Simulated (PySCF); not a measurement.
# C₂H₈GeSi: core binding energies at several levels of theory

Aim: compute the core binding energies of C₂H₈GeSi (`C=[CH][GeH2][SiH3]`) at several levels, and see how far they spread and what each costs.

Computed with PySCF 2.14.0, with density-fitted response routines of our own, on a single molecule in the gas phase. Atoms count from 0, in the outputs and in this text.

## 1. Starting geometry

12 atoms, charge 0, multiplicity 1; geometry from: GFN2-xTB. The atoms were then displaced at random by about 0.01 Å, so the start is not that level's minimum.

Bonds of the start (Å): C0–C1 1.34, C1–Ge2 1.94, Ge2–Si3 2.37, C0–H4 1.05, C0–H5 1.10, C1–H6 1.08, Ge2–H7 1.51, Ge2–H8 1.54, Si3–H9 1.43, Si3–H10 1.47, Si3–H11 1.47.

## 2. Optimising the geometry at PBE0-D3(BJ)/def2-SVP

What the job is given:

```
{"job": {"xc": "PBE0", "basis": "def2-SVP", "d3": "d3bj", "grid": 1, "shake": 0.01, "kind": "geom"}, "charge": 0, "multiplicity": 1}
C     -1.866420    -0.707710     0.417930
C     -1.497810     0.567000     0.261500
Ge     0.327920     1.088710    -0.155340
Si     1.881700    -0.690730    -0.323860
H     -1.197400    -1.512360     0.303090
H     -2.911770    -0.948190     0.638450
H     -2.212920     1.362970     0.371550
H      0.270440     1.963760    -1.390370
H      0.714600     2.130910     0.916580
H      3.220870    -0.219990    -0.458330
H      1.519070    -1.527930    -1.472640
H      1.791410    -1.534710     0.882400
```

Started as:

```bash
$ OMP_NUM_THREADS=1 python probes_run.py task.json out
```

This one command runs all jobs of the session in turn.

What it wrote:

```text
step   0  E = -2446.58825435  max force = 0.029224
step   1  E = -2446.59412073  max force = 0.008259
step   2  E = -2446.59435817  max force = 0.002103
step   3  E = -2446.59439630  max force = 0.001625
step   4  E = -2446.59442642  max force = 0.000189
step   5  E = -2446.59442797  max force = 0.000106
optimisation converged
```

Run time: 36 s. Hardware: 1 thread of Arm Neoverse V1, shared host; peak memory 0.5 GiB.

Step by step:

```tsv
step	energy from step 0 (eV)	largest force component (eV/Å)
0	0.0000	1.5028
1	-0.1596	0.4247
2	-0.1661	0.1081
3	-0.1671	0.0836
4	-0.1680	0.0097
5	-0.1680	0.0055
```

Distances of close pairs at the start and the end, largest changes first:

```tsv
bond	before (Å)	after (Å)	change (Å)
Si3–H9	1.426	1.495	+0.069
C0–H4	1.053	1.096	+0.044
Ge2–H7	1.515	1.545	+0.030
Si3–H10	1.467	1.496	+0.029
C1–H6	1.076	1.098	+0.022
Si3–H11	1.475	1.496	+0.021
Ge2–Si3	2.368	2.384	+0.016
C1–Ge2	1.944	1.945	+0.001
```

The next job starts from the end point, and lists it.

```tsv
at the end point	value
point group (found at 0.08 Å tolerance)	C1
rotational constants (GHz, main isotopes)	4.457, 2.482, 1.658
dipole moment (D)	0.65
```

## 3. Core holes by ΔSCF: SCAN, X2C

What the job is given:

```
{"job": {"kind": "xps"}, "charge": 0, "multiplicity": 1}
C     -1.832516    -0.717561     0.292375
C     -1.464069     0.562512     0.196062
Ge     0.351935     1.146587    -0.183246
Si     1.808947    -0.729675    -0.382135
H     -1.121806    -1.542889     0.166198
H     -2.867935    -1.007868     0.503841
H     -2.225780     1.340699     0.333691
H      0.363170     1.973479    -1.487765
H      0.838306     2.082665     0.944613
H      3.219103    -0.265996    -0.557957
H      1.428343    -1.567928    -1.560731
H      1.733175    -1.577899     0.847541
```

With the program's defaults for keys left out, this is: delta-SCF UKS SCAN, pcX-2 on the ionised atom, pcseg-1 elsewhere, spin-free X2C.

What it wrote:

```text
ground state, core basis on atom 0 (C), 144 functions
  cycle   1  E = -2464.92661263  |g| = 3.74e-01
  cycle   2  E = -2464.89105282  |g| = 5.02e-01
  cycle   3  E = -2464.96397017  |g| = 4.82e-02
  cycle   4  E = -2464.96436849  |g| = 4.04e-02
  cycle   5  E = -2464.96479596  |g| = 9.95e-03
  cycle   6  E = -2464.96482683  |g| = 1.84e-03
  cycle   7  E = -2464.96482974  |g| = 4.76e-04
  E(ground) = -2465.13094993 Eh
hole in C 1s of atom 0
  cycle   1  E = -2453.70791539  |g| = 1.50e+00
  cycle   2  E = -2452.32430508  |g| = 2.05e+00
  cycle   3  E = -2454.14418253  |g| = 4.64e-01
  cycle   4  E = -2454.21697014  |g| = 3.55e-01
  cycle   5  E = -2454.28305372  |g| = 1.35e-01
  cycle   6  E = -2454.29154499  |g| = 2.44e-02
  cycle   7  E = -2454.29199988  |g| = 8.06e-03
  cycle   8  E = -2454.29208302  |g| = 3.49e-03
  cycle   9  E = -2454.29210910  |g| = 2.01e-03
  cycle  10  E = -2454.29211572  |g| = 8.76e-04
  cycle  11  E = -2454.29211879  |g| = 2.91e-04
  E(ion) = -2454.45757132 Eh   <S^2> = 0.7950   hole on atom = 1.000   binding energy = 290.437 eV
ground state, core basis on atom 1 (C), 144 functions
  cycle   1  E = -2464.96593730  |g| = 6.20e-02
  cycle   2  E = -2464.96510932  |g| = 6.24e-02
  cycle   3  E = -2464.96570324  |g| = 4.06e-02
  cycle   4  E = -2464.96615857  |g| = 4.57e-03
  cycle   5  E = -2464.96616529  |g| = 7.50e-04
  cycle   6  E = -2464.96616289  |g| = 2.60e-04
  E(ground) = -2465.13229391 Eh
hole in C 1s of atom 1
  cycle   1  E = -2453.70935992  |g| = 1.51e+00
  cycle   2  E = -2451.09646649  |g| = 2.25e+00
  cycle   3  E = -2453.99912700  |g| = 6.25e-01
  cycle   4  E = -2454.23692276  |g| = 3.57e-01
  cycle   5  E = -2454.27970645  |g| = 2.04e-01
  cycle   6  E = -2454.30063567  |g| = 2.71e-02
  cycle   7  E = -2454.30116273  |g| = 9.63e-03
  cycle   8  E = -2454.30129983  |g| = 4.79e-03
  cycle   9  E = -2454.30137104  |g| = 3.46e-03
  cycle  10  E = -2454.30140773  |g| = 2.45e-03
  cycle  11  E = -2454.30143197  |g| = 1.27e-03
  cycle  12  E = -2454.30143780  |g| = 6.12e-04
  cycle  13  E = -2454.30143692  |g| = 2.12e-04
  E(ion) = -2454.46674106 Eh   <S^2> = 0.8240   hole on atom = 1.000   binding energy = 290.224 eV
ground state, core basis on atom 3 (Si), 155 functions
  cycle   1  E = -2465.05509290  |g| = 2.87e-01
  cycle   2  E = -2465.05504925  |g| = 3.83e-02
  cycle   3  E = -2465.05442919  |g| = 5.56e-02
  cycle   4  E = -2465.05519334  |g| = 1.65e-02
  cycle   5  E = -2465.05525926  |g| = 1.12e-03
  cycle   6  E = -2465.05526299  |g| = 1.41e-04
  E(ground) = -2465.17963167 Eh
hole in Si 1s of atom 3
  cycle   1  E = -2396.12764038  |g| = 4.35e+00
  cycle   2  E = -2395.86110482  |g| = 2.25e+00
  cycle   3  E = -2396.58107700  |g| = 9.00e-01
  cycle   4  E = -2397.09582269  |g| = 3.98e-01
  cycle   5  E = -2397.15075490  |g| = 2.88e-01
  cycle   6  E = -2397.19740512  |g| = 4.05e-02
  cycle   7  E = -2397.19804598  |g| = 2.18e-02
  cycle   8  E = -2397.19833638  |g| = 4.66e-03
  cycle   9  E = -2397.19834774  |g| = 1.44e-03
  cycle  10  E = -2397.19834725  |g| = 4.01e-04
  E(ion) = -2397.33032469 Eh   <S^2> = 0.7525   hole on atom = 1.000   binding energy = 1846.274 eV
hole in Si 2p of atom 3
  cycle   1  E = -2460.78590143  |g| = 1.23e+00
  cycle   2  E = -2460.59239168  |g| = 1.12e+00
  cycle   3  E = -2461.06361049  |g| = 2.72e-01
  cycle   4  E = -2461.10117726  |g| = 1.75e-01
  cycle   5  E = -2461.11576679  |g| = 8.20e-02
  cycle   6  E = -2461.11962031  |g| = 1.17e-02
  cycle   7  E = -2461.11968957  |g| = 5.81e-03
  cycle   8  E = -2461.11971074  |g| = 8.46e-04
  cycle   9  E = -2461.11971019  |g| = 3.84e-04
  E(ion) = -2461.25570316 Eh   <S^2> = 0.7524   hole on atom = 1.002   binding energy = 106.776 eV
  2p3/2 = 106.565 eV   2p1/2 = 107.188 eV
```

Run time: 25 s. Hardware: 1 thread of Arm Neoverse V1, shared host; peak memory 0.57 GiB.

Binding energies by hole, beside the orbital energy of the ground state; the difference holds orbital relaxation and, for a density functional, its self-interaction error:

```tsv
hole	stands for	environment	ΔSCF (eV; 2p as the shell's mean)	−ε (eV)	⟨S²⟩
C1s on C0	C0	terminal =CH2 carbon	290.44	274.0	0.795
C1s on C1	C1	alkene CH	290.22	274.0	0.824
Si1s on Si3	Si3	silicon bonded to Ge, 3 H	1846.27	1793.4	0.752
Si2p on Si3	Si3	silicon bonded to Ge, 3 H	106.77	96.3	0.752
```

With the spin-orbit splitting: Si3 2p3/2 106.56, 2p1/2 107.19 eV. The table gives each 2p level as the mean over the whole 2p shell (two parts 2p3/2, one part 2p1/2), which differs a little from the single hole in the log.

## 4. X-ray photoelectron lines: B3LYP, X2C

The job, as its differences from that of step 3:

```diff
@@ -1,2 +1,2 @@
-{"job": {"kind": "xps"}, "charge": 0, "multiplicity": 1}
+{"job": {"kind": "xps", "xc": "B3LYP"}, "charge": 0, "multiplicity": 1}
 C     -1.832516    -0.717561     0.292375
```

Method: delta-SCF UKS B3LYP, pcX-2 on the ionised atom, pcseg-1 elsewhere, spin-free X2C.

What it wrote:

```text
ground state, core basis on atom 0 (C), 144 functions
  cycle   1  E = -2465.09991523  |g| = 3.13e-01
  cycle   2  E = -2465.08668377  |g| = 3.75e-01
  cycle   3  E = -2465.12628823  |g| = 2.92e-02
  cycle   4  E = -2465.12646717  |g| = 2.07e-02
  cycle   5  E = -2465.12657426  |g| = 5.97e-03
  cycle   6  E = -2465.12658238  |g| = 9.62e-04
  cycle   7  E = -2465.12658190  |g| = 1.63e-04
  E(ground) = -2465.13015433 Eh
hole in C 1s of atom 0
  cycle   1  E = -2453.87316111  |g| = 1.51e+00
  cycle   2  E = -2452.98352922  |g| = 1.90e+00
  cycle   3  E = -2454.38622890  |g| = 3.21e-01
  cycle   4  E = -2454.43547166  |g| = 1.34e-01
  cycle   5  E = -2454.44577280  |g| = 6.62e-02
  cycle   6  E = -2454.44784916  |g| = 9.69e-03
  cycle   7  E = -2454.44793360  |g| = 3.47e-03
  cycle   8  E = -2454.44795482  |g| = 1.54e-03
  cycle   9  E = -2454.44796331  |g| = 8.05e-04
  cycle  10  E = -2454.44796421  |g| = 2.09e-04
  E(ion) = -2454.45162544 Eh   <S^2> = 0.7715   hole on atom = 1.000   binding energy = 290.578 eV
ground state, core basis on atom 1 (C), 144 functions
  cycle   1  E = -2465.12737751  |g| = 4.32e-02
  cycle   2  E = -2465.12721698  |g| = 3.01e-02
  cycle   3  E = -2465.12727681  |g| = 2.58e-02
  cycle   4  E = -2465.12744962  |g| = 2.56e-03
  cycle   5  E = -2465.12745215  |g| = 1.84e-04
  E(ground) = -2465.13102421 Eh
hole in C 1s of atom 1
  cycle   1  E = -2453.87564022  |g| = 1.52e+00
  cycle   2  E = -2453.04622961  |g| = 1.93e+00
  cycle   3  E = -2454.38683842  |g| = 3.95e-01
  cycle   4  E = -2454.43568159  |g| = 2.12e-01
  cycle   5  E = -2454.45839995  |g| = 3.60e-02
  cycle   6  E = -2454.45917956  |g| = 5.58e-03
  cycle   7  E = -2454.45924030  |g| = 3.12e-03
  cycle   8  E = -2454.45927324  |g| = 1.73e-03
  cycle   9  E = -2454.45928722  |g| = 7.74e-04
  cycle  10  E = -2454.45928676  |g| = 2.59e-04
  E(ion) = -2454.46290181 Eh   <S^2> = 0.7778   hole on atom = 1.000   binding energy = 290.294 eV
ground state, core basis on atom 3 (Si), 155 functions
  cycle   1  E = -2465.18919680  |g| = 1.63e-01
  cycle   2  E = -2465.18921411  |g| = 3.62e-02
  cycle   3  E = -2465.18909788  |g| = 3.39e-02
  cycle   4  E = -2465.18933583  |g| = 1.30e-02
  cycle   5  E = -2465.18937727  |g| = 1.12e-03
  cycle   6  E = -2465.18937805  |g| = 1.66e-04
  E(ground) = -2465.19297410 Eh
hole in Si 1s of atom 3
  cycle   1  E = -2396.30064746  |g| = 4.39e+00
  cycle   2  E = -2396.63269710  |g| = 2.00e+00
  cycle   3  E = -2397.20098024  |g| = 5.68e-01
  cycle   4  E = -2397.34803440  |g| = 2.60e-01
  cycle   5  E = -2397.38158602  |g| = 1.32e-01
  cycle   6  E = -2397.39079777  |g| = 1.12e-02
  cycle   7  E = -2397.39085335  |g| = 5.29e-03
  cycle   8  E = -2397.39086745  |g| = 9.29e-04
  cycle   9  E = -2397.39086844  |g| = 2.15e-04
  E(ion) = -2397.39442686 Eh   <S^2> = 0.7519   hole on atom = 1.000   binding energy = 1844.892 eV
hole in Si 2p of atom 3
  cycle   1  E = -2460.92844795  |g| = 1.22e+00
  cycle   2  E = -2460.92665083  |g| = 9.88e-01
  cycle   3  E = -2461.25011767  |g| = 1.57e-01
  cycle   4  E = -2461.26047847  |g| = 1.12e-01
  cycle   5  E = -2461.26679696  |g| = 4.10e-02
  cycle   6  E = -2461.26772699  |g| = 4.65e-03
  cycle   7  E = -2461.26773973  |g| = 1.35e-03
  cycle   8  E = -2461.26774201  |g| = 4.16e-04
  E(ion) = -2461.27129243 Eh   <S^2> = 0.7529   hole on atom = 1.002   binding energy = 106.714 eV
  2p3/2 = 106.501 eV   2p1/2 = 107.119 eV
```

Wall time 33 s (1 thread of Arm Neoverse V1, shared host); peak memory 0.65 GiB.

The holes in one table. −ε is the ground-state orbital energy:

```tsv
hole	stands for	environment	ΔSCF (eV; 2p as the shell's mean)	−ε (eV)	⟨S²⟩
C1s on C0	C0	terminal =CH2 carbon	290.58	277.3	0.771
C1s on C1	C1	alkene CH	290.29	277.3	0.778
Si1s on Si3	Si3	silicon bonded to Ge, 3 H	1844.89	1802.9	0.752
Si2p on Si3	Si3	silicon bonded to Ge, 3 H	106.71	98.8	0.753
```

With the spin-orbit splitting: Si3 2p3/2 106.50, 2p1/2 107.12 eV. The table gives each 2p level as the mean over the whole 2p shell (two parts 2p3/2, one part 2p1/2), which differs a little from the single hole in the log.

## 5. Core-electron binding energies: PBE0, X2C

The job, as its differences from that of step 4:

```diff
@@ -1,2 +1,2 @@
-{"job": {"kind": "xps", "xc": "B3LYP"}, "charge": 0, "multiplicity": 1}
+{"job": {"kind": "xps", "xc": "PBE0"}, "charge": 0, "multiplicity": 1}
 C     -1.832516    -0.717561     0.292375
```

Level: delta-SCF UKS PBE0, pcX-2 on the ionised atom, pcseg-1 elsewhere, spin-free X2C.

What it wrote:

```text
ground state, core basis on atom 0 (C), 144 functions
  cycle   1  E = -2464.53391105  |g| = 2.71e-01
  cycle   2  E = -2464.52963818  |g| = 2.94e-01
  cycle   3  E = -2464.55387840  |g| = 2.33e-02
  cycle   4  E = -2464.55400640  |g| = 1.39e-02
  cycle   5  E = -2464.55405367  |g| = 4.61e-03
  cycle   6  E = -2464.55405821  |g| = 6.78e-04
  cycle   7  E = -2464.55406000  |g| = 1.32e-04
  E(ground) = -2464.55695366 Eh
hole in C 1s of atom 0
  cycle   1  E = -2453.32106980  |g| = 1.51e+00
  cycle   2  E = -2452.65834897  |g| = 1.75e+00
  cycle   3  E = -2453.84377050  |g| = 3.03e-01
  cycle   4  E = -2453.89040015  |g| = 8.71e-02
  cycle   5  E = -2453.89531652  |g| = 2.70e-02
  cycle   6  E = -2453.89570968  |g| = 8.65e-03
  cycle   7  E = -2453.89578015  |g| = 4.34e-03
  cycle   8  E = -2453.89582547  |g| = 2.20e-03
  cycle   9  E = -2453.89584231  |g| = 9.53e-04
  cycle  10  E = -2453.89584500  |g| = 2.45e-04
  E(ion) = -2453.89881481 Eh   <S^2> = 0.7818   hole on atom = 1.000   binding energy = 290.023 eV
ground state, core basis on atom 1 (C), 144 functions
  cycle   1  E = -2464.55549404  |g| = 5.93e-02
  cycle   2  E = -2464.55533027  |g| = 3.05e-02
  cycle   3  E = -2464.55528620  |g| = 3.33e-02
  cycle   4  E = -2464.55557422  |g| = 8.57e-04
  cycle   5  E = -2464.55557417  |g| = 1.55e-04
  E(ground) = -2464.55847187 Eh
hole in C 1s of atom 1
  cycle   1  E = -2453.32195617  |g| = 1.52e+00
  cycle   2  E = -2452.66425167  |g| = 1.81e+00
  cycle   3  E = -2453.83690887  |g| = 3.84e-01
  cycle   4  E = -2453.88745003  |g| = 1.87e-01
  cycle   5  E = -2453.90519799  |g| = 3.03e-02
  cycle   6  E = -2453.90579267  |g| = 6.22e-03
  cycle   7  E = -2453.90589550  |g| = 3.92e-03
  cycle   8  E = -2453.90596538  |g| = 2.21e-03
  cycle   9  E = -2453.90598863  |g| = 9.16e-04
  cycle  10  E = -2453.90598964  |g| = 2.76e-04
  E(ion) = -2453.90891030 Eh   <S^2> = 0.7923   hole on atom = 1.000   binding energy = 289.789 eV
ground state, core basis on atom 3 (Si), 155 functions
  cycle   1  E = -2464.61632029  |g| = 2.08e-01
  cycle   2  E = -2464.61627246  |g| = 3.23e-02
  cycle   3  E = -2464.61602381  |g| = 4.15e-02
  cycle   4  E = -2464.61646225  |g| = 7.88e-03
  cycle   5  E = -2464.61647587  |g| = 1.17e-03
  cycle   6  E = -2464.61647839  |g| = 1.12e-04
  E(ground) = -2464.61936192 Eh
hole in Si 1s of atom 3
  cycle   1  E = -2395.75854336  |g| = 4.38e+00
  cycle   2  E = -2396.22131449  |g| = 1.87e+00
  cycle   3  E = -2396.71720594  |g| = 4.80e-01
  cycle   4  E = -2396.82103795  |g| = 2.08e-01
  cycle   5  E = -2396.84325096  |g| = 9.74e-02
  cycle   6  E = -2396.84827165  |g| = 7.95e-03
  cycle   7  E = -2396.84830148  |g| = 3.51e-03
  cycle   8  E = -2396.84830854  |g| = 6.59e-04
  cycle   9  E = -2396.84831115  |g| = 2.08e-04
  E(ion) = -2396.85117268 Eh   <S^2> = 0.7520   hole on atom = 1.000   binding energy = 1844.066 eV
hole in Si 2p of atom 3
  cycle   1  E = -2460.36821101  |g| = 1.22e+00
  cycle   2  E = -2460.42688042  |g| = 9.03e-01
  cycle   3  E = -2460.69355288  |g| = 1.35e-01
  cycle   4  E = -2460.70144871  |g| = 9.29e-02
  cycle   5  E = -2460.70579732  |g| = 3.27e-02
  cycle   6  E = -2460.70638590  |g| = 3.51e-03
  cycle   7  E = -2460.70639481  |g| = 1.20e-03
  cycle   8  E = -2460.70639443  |g| = 4.04e-04
  E(ion) = -2460.70924721 Eh   <S^2> = 0.7535   hole on atom = 1.002   binding energy = 106.400 eV
  2p3/2 = 106.187 eV   2p1/2 = 106.803 eV
```

Run time: 33 s. Hardware: 1 thread of Arm Neoverse V1, shared host; peak memory 0.65 GiB.

The holes in one table. −ε is the ground-state orbital energy:

```tsv
hole	stands for	environment	ΔSCF (eV; 2p as the shell's mean)	−ε (eV)	⟨S²⟩
C1s on C0	C0	terminal =CH2 carbon	290.02	278.7	0.782
C1s on C1	C1	alkene CH	289.79	278.7	0.792
Si1s on Si3	Si3	silicon bonded to Ge, 3 H	1844.07	1806.7	0.752
Si2p on Si3	Si3	silicon bonded to Ge, 3 H	106.39	99.6	0.754
```

With the spin-orbit splitting: Si3 2p3/2 106.19, 2p1/2 106.80 eV. The table gives each 2p level as the mean over the whole 2p shell (two parts 2p3/2, one part 2p1/2), which differs a little from the single hole in the log.

## 6. Core-electron binding energies: PBE, X2C

The job, as its differences from that of step 5:

```diff
@@ -1,2 +1,2 @@
-{"job": {"kind": "xps", "xc": "PBE0"}, "charge": 0, "multiplicity": 1}
+{"job": {"kind": "xps", "xc": "PBE"}, "charge": 0, "multiplicity": 1}
 C     -1.832516    -0.717561     0.292375
```

Level: delta-SCF UKS PBE, pcX-2 on the ionised atom, pcseg-1 elsewhere, spin-free X2C.

What it wrote:

```text
ground state, core basis on atom 0 (C), 144 functions
  cycle   1  E = -2464.42302251  |g| = 4.01e-01
  cycle   2  E = -2464.35619653  |g| = 6.18e-01
  cycle   3  E = -2464.46674780  |g| = 5.38e-02
  cycle   4  E = -2464.46758226  |g| = 3.19e-02
  cycle   5  E = -2464.46781874  |g| = 1.45e-02
  cycle   6  E = -2464.46788275  |g| = 2.23e-03
  cycle   7  E = -2464.46788349  |g| = 4.78e-04
  E(ground) = -2464.47188755 Eh
hole in C 1s of atom 0
  cycle   1  E = -2453.24919283  |g| = 1.52e+00
  cycle   2  E = -2451.05710980  |g| = 2.30e+00
  cycle   3  E = -2453.51063143  |g| = 6.68e-01
  cycle   4  E = -2453.65282895  |g| = 5.87e-01
  cycle   5  E = -2453.80801580  |g| = 1.74e-01
  cycle   6  E = -2453.82275679  |g| = 3.74e-02
  cycle   7  E = -2453.82368418  |g| = 1.05e-02
  cycle   8  E = -2453.82375654  |g| = 1.96e-03
  cycle   9  E = -2453.82375855  |g| = 8.16e-04
  cycle  10  E = -2453.82376008  |g| = 3.68e-04
  E(ion) = -2453.82785856 Eh   <S^2> = 0.7708   hole on atom = 1.000   binding energy = 289.639 eV
ground state, core basis on atom 1 (C), 144 functions
  cycle   1  E = -2464.46874938  |g| = 7.40e-02
  cycle   2  E = -2464.46795809  |g| = 5.82e-02
  cycle   3  E = -2464.46746693  |g| = 7.17e-02
  cycle   4  E = -2464.46887025  |g| = 5.26e-03
  cycle   5  E = -2464.46888106  |g| = 4.58e-04
  E(ground) = -2464.47288750 Eh
hole in C 1s of atom 1
  cycle   1  E = -2453.24822955  |g| = 1.53e+00
  cycle   2  E = -2450.24635386  |g| = 2.46e+00
  cycle   3  E = -2453.50653497  |g| = 6.46e-01
  cycle   4  E = -2453.71852013  |g| = 4.78e-01
  cycle   5  E = -2453.80284670  |g| = 2.33e-01
  cycle   6  E = -2453.83077940  |g| = 3.99e-02
  cycle   7  E = -2453.83181281  |g| = 9.33e-03
  cycle   8  E = -2453.83188798  |g| = 2.17e-03
  cycle   9  E = -2453.83189646  |g| = 9.96e-04
  cycle  10  E = -2453.83189685  |g| = 5.55e-04
  cycle  11  E = -2453.83189854  |g| = 1.19e-04
  E(ion) = -2453.83593677 Eh   <S^2> = 0.7766   hole on atom = 1.000   binding energy = 289.446 eV
ground state, core basis on atom 3 (Si), 155 functions
  cycle   1  E = -2464.53063842  |g| = 2.66e-01
  cycle   2  E = -2464.53037475  |g| = 5.05e-02
  cycle   3  E = -2464.52847728  |g| = 9.28e-02
  cycle   4  E = -2464.53072064  |g| = 2.22e-02
  cycle   5  E = -2464.53084198  |g| = 3.47e-03
  cycle   6  E = -2464.53084758  |g| = 4.89e-04
  E(ground) = -2464.53484690 Eh
hole in Si 1s of atom 3
  cycle   1  E = -2395.70541957  |g| = 4.42e+00
  cycle   2  E = -2394.00694875  |g| = 2.76e+00
  cycle   3  E = -2388.03212391  |g| = 2.55e+00
  cycle   4  E = -2396.60320474  |g| = 5.27e-01
  cycle   5  E = -2396.65424588  |g| = 5.07e-01
  cycle   6  E = -2396.78221590  |g| = 2.01e-01
  cycle   7  E = -2396.79896297  |g| = 8.90e-02
  cycle   8  E = -2396.80399035  |g| = 1.25e-02
  cycle   9  E = -2396.80409487  |g| = 3.38e-03
  cycle  10  E = -2396.80410228  |g| = 1.36e-03
  cycle  11  E = -2396.80410352  |g| = 2.23e-04
  E(ion) = -2396.80808115 Eh   <S^2> = 0.7515   hole on atom = 1.000   binding energy = 1842.939 eV
hole in Si 2p of atom 3
  cycle   1  E = -2460.29111485  |g| = 1.23e+00
  cycle   2  E = -2459.75121111  |g| = 1.39e+00
  cycle   3  E = -2460.52829586  |g| = 3.71e-01
  cycle   4  E = -2460.59611976  |g| = 2.48e-01
  cycle   5  E = -2460.61862667  |g| = 1.54e-01
  cycle   6  E = -2460.63188811  |g| = 2.82e-02
  cycle   7  E = -2460.63238164  |g| = 6.01e-03
  cycle   8  E = -2460.63240912  |g| = 1.39e-03
  cycle   9  E = -2460.63240995  |g| = 3.26e-04
  E(ion) = -2460.63637242 Eh   <S^2> = 0.7521   hole on atom = 1.002   binding energy = 106.083 eV
  2p3/2 = 105.866 eV   2p1/2 = 106.489 eV
```

Run time: 16 s. Hardware: 1 thread of Arm Neoverse V1, shared host; peak memory 0.51 GiB.

The holes in one table. −ε is the ground-state orbital energy:

```tsv
hole	stands for	environment	ΔSCF (eV; 2p as the shell's mean)	−ε (eV)	⟨S²⟩
C1s on C0	C0	terminal =CH2 carbon	289.64	269.4	0.771
C1s on C1	C1	alkene CH	289.45	269.4	0.777
Si1s on Si3	Si3	silicon bonded to Ge, 3 H	1842.94	1783.5	0.752
Si2p on Si3	Si3	silicon bonded to Ge, 3 H	106.07	94.1	0.752
```

With the spin-orbit splitting: Si3 2p3/2 105.87, 2p1/2 106.49 eV. The table gives each 2p level as the mean over the whole 2p shell (two parts 2p3/2, one part 2p1/2), which differs a little from the single hole in the log.

(Continued in part 2 of 2.)
